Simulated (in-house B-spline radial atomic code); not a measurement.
# Rg⁴⁶⁺: a scan of exact exchange under G0W0

How do the highest level of Rg⁴⁶⁺ and its G0W0 correction move as exact exchange is mixed into PBE?

The numbers are computed with an in-house B-spline radial atomic code, version 1 (RPA, second order, AC-SOSEX and G0W0 (contour deformation) on a scalar-relativistic mean field, all electrons; no spin-orbit coupling, Breit or QED terms, no two-electron picture change), except any that are marked as measured or tabulated.

## 1. What is computed

```
element                  : roentgenium (Z = 111)
charge                   : +46
electrons                : 65
configuration            : [Kr] 4d10 4f14 5s2 5p3 (taken from the isoelectronic series)
Hamiltonian              : scalar-relativistic (spin-free one-electron X2C), finite nucleus
shares of exact exchange : 0.00, 0.10, 0.20, 0.30, 0.40, 0.50, 0.60, 0.70, 0.80, 0.90, 1.00
```

The outer shells:

Rg46+
```
[Kr] core
4d [↑↓][↑↓][↑↓][↑↓][↑↓]
4f [↑↓][↑↓][↑↓][↑↓][↑↓][↑↓][↑↓]
5s [↑↓]
5p [↑ ][↑ ][↑ ]
```

## 2. 0 % exact exchange

Settings, as recorded:

```ini
Z = 111
electrons = 65.0
configuration = [Kr] 4d10 4f14 5s2 5p3
hamiltonian = x2c
method = pbeh
lmax = 9
exact_exchange_fraction = 0.0
rms_radius = 6.0522139476378785
spin_polarised = True
box_radius = 2.23
intervals = 60
```

Command:

```console
$ python run_gw.py task.json out
```

The settings of every run stand in task.json; they run in order.

Main fields of the result record, rounded:

```text
status: converged
energies [hartree]:
  mean_field: -44723.40947
  exx_total: -44709.87189
  exchange: -618.4618928
  rpa: -6.6256004
  rpa_summed: -6.4413182
  direct_second_order: -7.0200384
  second_order_exchange: 1.8229211
  sosex: 1.7776648
rpa_by_multipole [hartree]: [-1.49289, -2.20621, -1.03611, -0.712083, -0.416158, -0.270607, -0.160304, -0.0869988, -0.0394153, -0.0147626, -0.00466362, -0.000968935, -0.000140307]
polarisability [bohr^3: independent particles, RPA]: [0.0553538, 0.0421175]
gap [hartree]: 9.523536
levels [hartree]:
  - {"name": "5p up", "occ": 1, "e": -72.24297, "sx": -4.107438, "vxc": -3.226614, "sc": -0.05728704, "z": 0.9944256, "qp": -73.18383, "tail": -0.002753098}
  - {"name": "5s down", "occ": 1, "e": -82.80432, "sx": -3.905549, "vxc": -3.378024, "sc": -0.1696988, "z": 0.9950076, "qp": -83.50463, "tail": -0.003085884}
  - {"name": "4f down", "occ": 1, "e": -95.50692, "sx": -8.063856, "vxc": -6.152834, "sc": 0.1384598, "z": 0.9929797, "qp": -97.2878, "tail": -0.008324776}
  - {"name": "5p down", "occ": 0, "e": -71.8622, "sx": -1.820084, "vxc": -2.847336, "sc": -0.1486133, "z": 0.9941787, "qp": -70.98633, "tail": -0.002762942}
```

It took 4.4 s on 1 thread, shared host.

In the record, exx_total is the Hartree-Fock functional on the start's orbitals, rpa_summed the RPA energy up to lmax and rpa the same with the tail beyond it, gap the smallest same-spin excitation energy of the start. For a level, e is the start's value, sx and sc the exchange and correlation self-energies, vxc the start's own term, z the quasi-particle weight, and qp = e + sx − vxc + sc + tail. Deeper levels of weight under 0.85 meet poles of the self-energy and are not shown.

G0W0 moves 5p↑ down by 25.6 eV, to -1991.43 eV.

The largest part of the RPA energy comes from multipole 1 (34 % of the sum).

## 3. 10 % exact exchange

The settings differ from step 2 so:

```diff
@@ -6,3 +6,3 @@
 lmax = 9
-exact_exchange_fraction = 0.0
+exact_exchange_fraction = 0.1
 rms_radius = 6.0522139476378785
```

From the record:

```text
status: converged
energies [hartree]:
  mean_field: -44722.4953
  exx_total: -44709.8873
  exchange: -618.4685721
  rpa: -6.6054894
  rpa_summed: -6.421387
  direct_second_order: -6.9957152
  second_order_exchange: 1.8174193
  sosex: 1.7726793
rpa_by_multipole [hartree]: [-1.48736, -2.19861, -1.03315, -0.710177, -0.415216, -0.270073, -0.160041, -0.0868727, -0.0393692, -0.0147476, -0.00465947, -0.000968201, -0.000140216]
polarisability [bohr^3: independent particles, RPA]: [0.0545343, 0.0416354]
gap [hartree]: 9.701863
levels [hartree]:
  - {"name": "5p up", "occ": 1, "e": -72.33641, "sx": -4.104811, "vxc": -3.317994, "sc": -0.05727035, "z": 0.9945377, "qp": -73.18325, "tail": -0.002748669}
  - {"name": "5s down", "occ": 1, "e": -82.86383, "sx": -3.902715, "vxc": -3.435708, "sc": -0.168849, "z": 0.9950903, "qp": -83.50276, "tail": -0.003080837}
  - {"name": "4f down", "occ": 1, "e": -95.70549, "sx": -8.064083, "vxc": -6.353593, "sc": 0.1360037, "z": 0.9931112, "qp": -97.2883, "tail": -0.008318434}
  - {"name": "5p down", "occ": 0, "e": -71.76581, "sx": -1.81532, "vxc": -2.745705, "sc": -0.1472482, "z": 0.9943019, "qp": -70.98543, "tail": -0.002755516}
```

It took 4.3 s on 1 thread, shared host.

Highest level 5p↑: -1968.37 eV in the start, -1991.42 eV after G0W0, weight 0.99.

## 4. 20 % exact exchange

The settings differ from step 3 so:

```diff
@@ -6,3 +6,3 @@
 lmax = 9
-exact_exchange_fraction = 0.1
+exact_exchange_fraction = 0.2
 rms_radius = 6.0522139476378785
```

From the record:

```text
status: converged
energies [hartree]:
  mean_field: -44721.58277
  exx_total: -44709.90105
  exchange: -618.475237
  rpa: -6.585573
  rpa_summed: -6.40165
  direct_second_order: -6.971673
  second_order_exchange: 1.8119873
  sosex: 1.7677506
rpa_by_multipole [hartree]: [-1.48188, -2.19109, -1.03022, -0.708287, -0.41428, -0.269542, -0.15978, -0.0867473, -0.0393232, -0.0147326, -0.00465533, -0.000967469, -0.000140125]
polarisability [bohr^3: independent particles, RPA]: [0.0537417, 0.041166]
gap [hartree]: 9.88006
levels [hartree]:
  - {"name": "5p up", "occ": 1, "e": -72.42984, "sx": -4.102191, "vxc": -3.409348, "sc": -0.05724762, "z": 0.994646, "qp": -73.18268, "tail": -0.002744242}
  - {"name": "5s down", "occ": 1, "e": -82.92325, "sx": -3.899877, "vxc": -3.493314, "sc": -0.1680099, "z": 0.9951707, "qp": -83.5009, "tail": -0.003075794}
  - {"name": "4f down", "occ": 1, "e": -95.90411, "sx": -8.064309, "vxc": -6.554389, "sc": 0.1336031, "z": 0.9932371, "qp": -97.28874, "tail": -0.008312047}
  - {"name": "5p down", "occ": 0, "e": -71.66954, "sx": -1.810571, "vxc": -2.644292, "sc": -0.1459116, "z": 0.9944207, "qp": -70.98448, "tail": -0.002748105}
```

Wall time 4.3 s (1 thread, shared host).

Highest level 5p↑: -1970.92 eV in the start, -1991.40 eV after G0W0, weight 0.99.

## 5. 30 % exact exchange

The settings differ from step 4 so:

```diff
@@ -6,3 +6,3 @@
 lmax = 9
-exact_exchange_fraction = 0.2
+exact_exchange_fraction = 0.3
 rms_radius = 6.0522139476378785
```

From the record:

```text
status: converged
energies [hartree]:
  mean_field: -44720.67188
  exx_total: -44709.91315
  exchange: -618.4818876
  rpa: -6.5658469
  rpa_summed: -6.3821028
  direct_second_order: -6.9479045
  second_order_exchange: 1.8066228
  sosex: 1.7628772
rpa_by_multipole [hartree]: [-1.47645, -2.18367, -1.02731, -0.706413, -0.413351, -0.269014, -0.15952, -0.0866224, -0.0392774, -0.0147177, -0.0046512, -0.000966738, -0.000140033]
polarisability [bohr^3: independent particles, RPA]: [0.0529746, 0.0407089]
gap [hartree]: 10.05813
levels [hartree]:
  - {"name": "5p up", "occ": 1, "e": -72.52326, "sx": -4.099579, "vxc": -3.500676, "sc": -0.05721923, "z": 0.9947507, "qp": -73.18212, "tail": -0.002739817}
  - {"name": "5s down", "occ": 1, "e": -82.9826, "sx": -3.897035, "vxc": -3.550843, "sc": -0.1671812, "z": 0.995249, "qp": -83.49904, "tail": -0.003070755}
  - {"name": "4f down", "occ": 1, "e": -96.10276, "sx": -8.064534, "vxc": -6.75522, "sc": 0.1312558, "z": 0.9933573, "qp": -97.28912, "tail": -0.008305617}
  - {"name": "5p down", "occ": 0, "e": -71.57338, "sx": -1.805836, "vxc": -2.543095, "sc": -0.1446023, "z": 0.9945354, "qp": -70.98346, "tail": -0.002740709}
```

Run time: 4.3 s. Hardware: 1 thread, shared host.

Highest level 5p↑: -1973.46 eV in the start, -1991.39 eV after G0W0, weight 0.99.

## 6. 40 % exact exchange

The settings differ from step 5 so:

```diff
@@ -6,3 +6,3 @@
 lmax = 9
-exact_exchange_fraction = 0.3
+exact_exchange_fraction = 0.4
 rms_radius = 6.0522139476378785
```

From the record:

```text
status: converged
energies [hartree]:
  mean_field: -44719.76263
  exx_total: -44709.9236
  exchange: -618.4885239
  rpa: -6.546307
  rpa_summed: -6.3627414
  direct_second_order: -6.9244026
  second_order_exchange: 1.8013238
  sosex: 1.7580575
rpa_by_multipole [hartree]: [-1.47106, -2.17633, -1.02443, -0.704557, -0.412429, -0.268489, -0.159262, -0.0864981, -0.0392317, -0.0147028, -0.00464707, -0.000966009, -0.000139942]
polarisability [bohr^3: independent particles, RPA]: [0.0522318, 0.0402634]
gap [hartree]: 10.23606
levels [hartree]:
  - {"name": "5p up", "occ": 1, "e": -72.61667, "sx": -4.096975, "vxc": -3.591978, "sc": -0.05718554, "z": 0.9948519, "qp": -73.18159, "tail": -0.002735395}
  - {"name": "5s down", "occ": 1, "e": -83.04186, "sx": -3.894189, "vxc": -3.608294, "sc": -0.1663628, "z": 0.9953253, "qp": -83.49719, "tail": -0.003065721}
  - {"name": "4f down", "occ": 1, "e": -96.30144, "sx": -8.064758, "vxc": -6.956087, "sc": 0.1289596, "z": 0.9934718, "qp": -97.28945, "tail": -0.008299145}
  - {"name": "5p down", "occ": 0, "e": -71.47733, "sx": -1.801115, "vxc": -2.442114, "sc": -0.1433195, "z": 0.9946462, "qp": -70.98239, "tail": -0.002733327}
```

Run time: 4.4 s. Hardware: 1 thread, shared host.

Highest level 5p↑: -1976.00 eV in the start, -1991.37 eV after G0W0, weight 0.99.

## 7. 50 % exact exchange

The settings differ from step 6 so:

```diff
@@ -6,3 +6,3 @@
 lmax = 9
-exact_exchange_fraction = 0.4
+exact_exchange_fraction = 0.5
 rms_radius = 6.0522139476378785
```

From the record:

```text
status: converged
energies [hartree]:
  mean_field: -44718.85501
  exx_total: -44709.9324
  exchange: -618.495146
  rpa: -6.5269493
  rpa_summed: -6.3435618
  direct_second_order: -6.9011608
  second_order_exchange: 1.7960884
  sosex: 1.7532901
rpa_by_multipole [hartree]: [-1.46572, -2.16907, -1.02157, -0.702715, -0.411512, -0.267967, -0.159004, -0.0863743, -0.0391861, -0.014688, -0.00464296, -0.000965281, -0.000139851]
polarisability [bohr^3: independent particles, RPA]: [0.0515121, 0.0398292]
gap [hartree]: 10.41387
levels [hartree]:
  - {"name": "5p up", "occ": 1, "e": -72.71006, "sx": -4.094377, "vxc": -3.683253, "sc": -0.05714687, "z": 0.9949499, "qp": -73.18106, "tail": -0.002730976}
  - {"name": "5s down", "occ": 1, "e": -83.10105, "sx": -3.89134, "vxc": -3.665668, "sc": -0.1655544, "z": 0.9953995, "qp": -83.49534, "tail": -0.003060692}
  - {"name": "4f down", "occ": 1, "e": -96.50017, "sx": -8.06498, "vxc": -7.15699, "sc": 0.1267122, "z": 0.9935804, "qp": -97.28974, "tail": -0.008292631}
  - {"name": "5p down", "occ": 0, "e": -71.3814, "sx": -1.796409, "vxc": -2.341348, "sc": -0.1420621, "z": 0.9947532, "qp": -70.98125, "tail": -0.00272596}
```

It took 4.3 s on 1 thread, shared host.

Highest level 5p↑: -1978.54 eV in the start, -1991.36 eV after G0W0, weight 0.99.

## 8. 60 % exact exchange

The settings differ from step 7 so:

```diff
@@ -6,3 +6,3 @@
 lmax = 9
-exact_exchange_fraction = 0.5
+exact_exchange_fraction = 0.6
 rms_radius = 6.0522139476378785
```

From the record:

```text
status: converged
energies [hartree]:
  mean_field: -44717.94903
  exx_total: -44709.93956
  exchange: -618.5017541
  rpa: -6.5077701
  rpa_summed: -6.3245601
  direct_second_order: -6.8781725
  second_order_exchange: 1.7909146
  sosex: 1.7485734
rpa_by_multipole [hartree]: [-1.46042, -2.1619, -1.01874, -0.70089, -0.410602, -0.267448, -0.158748, -0.086251, -0.0391408, -0.0146732, -0.00463886, -0.000964554, -0.000139761]
polarisability [bohr^3: independent particles, RPA]: [0.0508144, 0.0394058]
gap [hartree]: 10.59155
levels [hartree]:
  - {"name": "5p up", "occ": 1, "e": -72.80344, "sx": -4.091787, "vxc": -3.774502, "sc": -0.05710354, "z": 0.9950447, "qp": -73.18056, "tail": -0.00272656}
  - {"name": "5s down", "occ": 1, "e": -83.16015, "sx": -3.888487, "vxc": -3.722965, "sc": -0.1647558, "z": 0.9954718, "qp": -83.49349, "tail": -0.003055668}
  - {"name": "4f down", "occ": 1, "e": -96.69893, "sx": -8.065202, "vxc": -7.357928, "sc": 0.1245114, "z": 0.9936829, "qp": -97.28998, "tail": -0.008286074}
  - {"name": "5p down", "occ": 0, "e": -71.28558, "sx": -1.791716, "vxc": -2.240796, "sc": -0.1408293, "z": 0.9948567, "qp": -70.98005, "tail": -0.002718608}
```

Wall time 4.4 s (1 thread, shared host).

The 5p↑ level moves from -1981.08 to -1991.34 eV (weight 1.00).

## 9. 70 % exact exchange

The settings differ from step 8 so:

```diff
@@ -6,3 +6,3 @@
 lmax = 9
-exact_exchange_fraction = 0.6
+exact_exchange_fraction = 0.7
 rms_radius = 6.0522139476378785
```

From the record:

```text
status: converged
energies [hartree]:
  mean_field: -44717.04467
  exx_total: -44709.94509
  exchange: -618.5083481
  rpa: -6.4887656
  rpa_summed: -6.3057328
  direct_second_order: -6.8554317
  second_order_exchange: 1.7858007
  sosex: 1.7439063
rpa_by_multipole [hartree]: [-1.45517, -2.15481, -1.01593, -0.69908, -0.409698, -0.266932, -0.158493, -0.0861283, -0.0390955, -0.0146584, -0.00463476, -0.000963829, -0.00013967]
polarisability [bohr^3: independent particles, RPA]: [0.0501376, 0.0389928]
gap [hartree]: 10.7691
levels [hartree]:
  - {"name": "5p up", "occ": 1, "e": -72.89681, "sx": -4.089204, "vxc": -3.865725, "sc": -0.05705584, "z": 0.9951365, "qp": -73.18007, "tail": -0.002722148}
  - {"name": "5s down", "occ": 1, "e": -83.21918, "sx": -3.885631, "vxc": -3.780186, "sc": -0.1639668, "z": 0.9955423, "qp": -83.49164, "tail": -0.003050648}
  - {"name": "4f down", "occ": 1, "e": -96.89773, "sx": -8.065422, "vxc": -7.558902, "sc": 0.122355, "z": 0.9937786, "qp": -97.29017, "tail": -0.008279469}
  - {"name": "5p down", "occ": 0, "e": -71.18988, "sx": -1.787038, "vxc": -2.140457, "sc": -0.1396204, "z": 0.9949569, "qp": -70.97879, "tail": -0.002711271}
```

Run time: 4.3 s. Hardware: 1 thread, shared host.

The 5p↑ level moves from -1983.62 to -1991.33 eV (weight 1.00).

## 10. 80 % exact exchange

The settings differ from step 9 so:

```diff
@@ -6,3 +6,3 @@
 lmax = 9
-exact_exchange_fraction = 0.7
+exact_exchange_fraction = 0.8
 rms_radius = 6.0522139476378785
```

From the record:

```text
status: converged
energies [hartree]:
  mean_field: -44716.14195
  exx_total: -44709.94898
  exchange: -618.5149283
  rpa: -6.4699324
  rpa_summed: -6.2870763
  direct_second_order: -6.8329325
  second_order_exchange: 1.780745
  sosex: 1.7392875
rpa_by_multipole [hartree]: [-1.44996, -2.14779, -1.01315, -0.697285, -0.408799, -0.266419, -0.158239, -0.0860062, -0.0390504, -0.0146437, -0.00463068, -0.000963105, -0.000139579]
polarisability [bohr^3: independent particles, RPA]: [0.0494807, 0.0385897]
gap [hartree]: 10.94653
levels [hartree]:
  - {"name": "5p up", "occ": 1, "e": -72.99016, "sx": -4.086628, "vxc": -3.956921, "sc": -0.05700404, "z": 0.9952255, "qp": -73.17959, "tail": -0.002717741}
  - {"name": "5s down", "occ": 1, "e": -83.27813, "sx": -3.882771, "vxc": -3.83733, "sc": -0.1631873, "z": 0.995611, "qp": -83.4898, "tail": -0.003045634}
  - {"name": "4f down", "occ": 1, "e": -97.09657, "sx": -8.065641, "vxc": -7.759911, "sc": 0.1202406, "z": 0.9938668, "qp": -97.29033, "tail": -0.008272813}
  - {"name": "5p down", "occ": 0, "e": -71.09429, "sx": -1.782374, "vxc": -2.040332, "sc": -0.1384343, "z": 0.9950538, "qp": -70.97747, "tail": -0.00270395}
```

Wall time 4.3 s (1 thread, shared host).

Highest level 5p↑: -1986.16 eV in the start, -1991.32 eV after G0W0, weight 1.00.

## 11. 90 % exact exchange

The settings differ from step 10 so:

```diff
@@ -6,3 +6,3 @@
 lmax = 9
-exact_exchange_fraction = 0.8
+exact_exchange_fraction = 0.9
 rms_radius = 6.0522139476378785
```

From the record:

```text
status: converged
energies [hartree]:
  mean_field: -44715.24084
  exx_total: -44709.95123
  exchange: -618.5214945
  rpa: -6.4512671
  rpa_summed: -6.2685873
  direct_second_order: -6.8106694
  second_order_exchange: 1.775746
  sosex: 1.7347156
rpa_by_multipole [hartree]: [-1.4448, -2.14085, -1.01038, -0.695504, -0.407907, -0.265909, -0.157987, -0.0858845, -0.0390055, -0.014629, -0.00462661, -0.000962382, -0.000139489]
polarisability [bohr^3: independent particles, RPA]: [0.0488429, 0.0381962]
gap [hartree]: 11.12382
levels [hartree]:
  - {"name": "5p up", "occ": 1, "e": -73.08351, "sx": -4.08406, "vxc": -4.048092, "sc": -0.05694838, "z": 0.9953117, "qp": -73.17913, "tail": -0.002713338}
  - {"name": "5s down", "occ": 1, "e": -83.33699, "sx": -3.879907, "vxc": -3.894398, "sc": -0.162417, "z": 0.995678, "qp": -83.48796, "tail": -0.003040625}
  - {"name": "4f down", "occ": 1, "e": -97.29544, "sx": -8.065859, "vxc": -7.960955, "sc": 0.1181656, "z": 0.9939461, "qp": -97.29044, "tail": -0.008266094}
  - {"name": "5p down", "occ": 0, "e": -70.99881, "sx": -1.777724, "vxc": -1.940418, "sc": -0.1372705, "z": 0.9951476, "qp": -70.97608, "tail": -0.002696644}
```

It took 4.3 s on 1 thread, shared host.

The 5p↑ level moves from -1988.70 to -1991.31 eV (weight 1.00).

## 12. 100 % exact exchange

The settings differ from step 11 so:

```diff
@@ -6,3 +6,3 @@
 lmax = 9
-exact_exchange_fraction = 0.9
+exact_exchange_fraction = 1.0
 rms_radius = 6.0522139476378785
```

From the record:

```text
status: converged
energies [hartree]:
  mean_field: -44714.34137
  exx_total: -44709.95187
  exchange: -618.5280471
  rpa: -6.4327664
  rpa_summed: -6.2502624
  direct_second_order: -6.7886369
  second_order_exchange: 1.7708021
  sosex: 1.7301897
rpa_by_multipole [hartree]: [-1.43968, -2.13399, -1.00764, -0.693738, -0.40702, -0.265402, -0.157735, -0.0857634, -0.0389607, -0.0146144, -0.00462254, -0.000961661, -0.000139399]
polarisability [bohr^3: independent particles, RPA]: [0.0482234, 0.0378119]
gap [hartree]: 11.30099
levels [hartree]:
  - {"name": "5p up", "occ": 1, "e": -73.17683, "sx": -4.081498, "vxc": -4.139236, "sc": -0.05688911, "z": 0.9953956, "qp": -73.17869, "tail": -0.00270894}
  - {"name": "5s down", "occ": 1, "e": -83.39578, "sx": -3.87704, "vxc": -3.95139, "sc": -0.1616558, "z": 0.9957433, "qp": -83.48612, "tail": -0.003035621}
  - {"name": "4f down", "occ": 1, "e": -97.49435, "sx": -8.066076, "vxc": -8.162033, "sc": 0.1161269, "z": 0.9940145, "qp": -97.29052, "tail": -0.008259299}
  - {"name": "5p down", "occ": 0, "e": -70.90344, "sx": -1.773087, "vxc": -1.840715, "sc": -0.1361282, "z": 0.9952385, "qp": -70.97463, "tail": -0.002689354}
```

Wall time 4.3 s (1 thread, shared host).

The 5p↑ level moves from -1991.24 to -1991.29 eV (weight 1.00).

## 13. The members side by side

```tsv
share	level	mean field (eV)	G0W0 (eV)	weight	RPA (hartree)	RPA+SOSEX (hartree)	α, direct RPA (bohr³)	time
0.00	5p↑	-1965.83	-1991.43	0.994	-6.62560	-4.84794	0.04212	4.4 s
0.10	5p↑	-1968.37	-1991.42	0.995	-6.60549	-4.83281	0.04164	4.3 s
0.20	5p↑	-1970.92	-1991.40	0.995	-6.58557	-4.81782	0.04117	4.3 s
0.30	5p↑	-1973.46	-1991.39	0.995	-6.56585	-4.80297	0.04071	4.3 s
0.40	5p↑	-1976.00	-1991.37	0.995	-6.54631	-4.78825	0.04026	4.4 s
0.50	5p↑	-1978.54	-1991.36	0.995	-6.52695	-4.77366	0.03983	4.3 s
0.60	5p↑	-1981.08	-1991.34	0.995	-6.50777	-4.75920	0.03941	4.4 s
0.70	5p↑	-1983.62	-1991.33	0.995	-6.48877	-4.74486	0.03899	4.3 s
0.80	5p↑	-1986.16	-1991.32	0.995	-6.46993	-4.73064	0.03859	4.3 s
0.90	5p↑	-1988.70	-1991.31	0.995	-6.45127	-4.71655	0.03820	4.3 s
1.00	5p↑	-1991.24	-1991.29	0.995	-6.43277	-4.70258	0.03781	4.3 s
```

Times are single runs on a shared host.

## 14. What came out

| quantity | value |
| --- | --- |
| highest level, mean field (range over the runs) | -1991.24 to -1965.83 eV |
| highest level, G0W0 (range over the runs) | -1991.43 to -1991.29 eV |
| RPA correlation energy | -6.626 to -6.433 hartree |
| RPA+SOSEX | -4.8479 to -4.7026 hartree |

The starts spread the highest level over 25.4 eV; after G0W0 0.14 eV remain, 0.55 % of that. Without exact exchange the level is bound too weakly, and G0W0 lowers it by 26 eV. Between 0 and 100 % exact exchange the correction keeps its sign; it is smallest at 100 % (-0.051 eV). The RPA energy is largest in size at 0 % exact exchange and smallest at 100 % exact exchange, 2.9 % apart; over the runs it loosely follows the gap of the start, as smaller excitation energies give more correlation. Spin-orbit coupling, which splits the 5p shell strongly in so heavy an element, is left out.
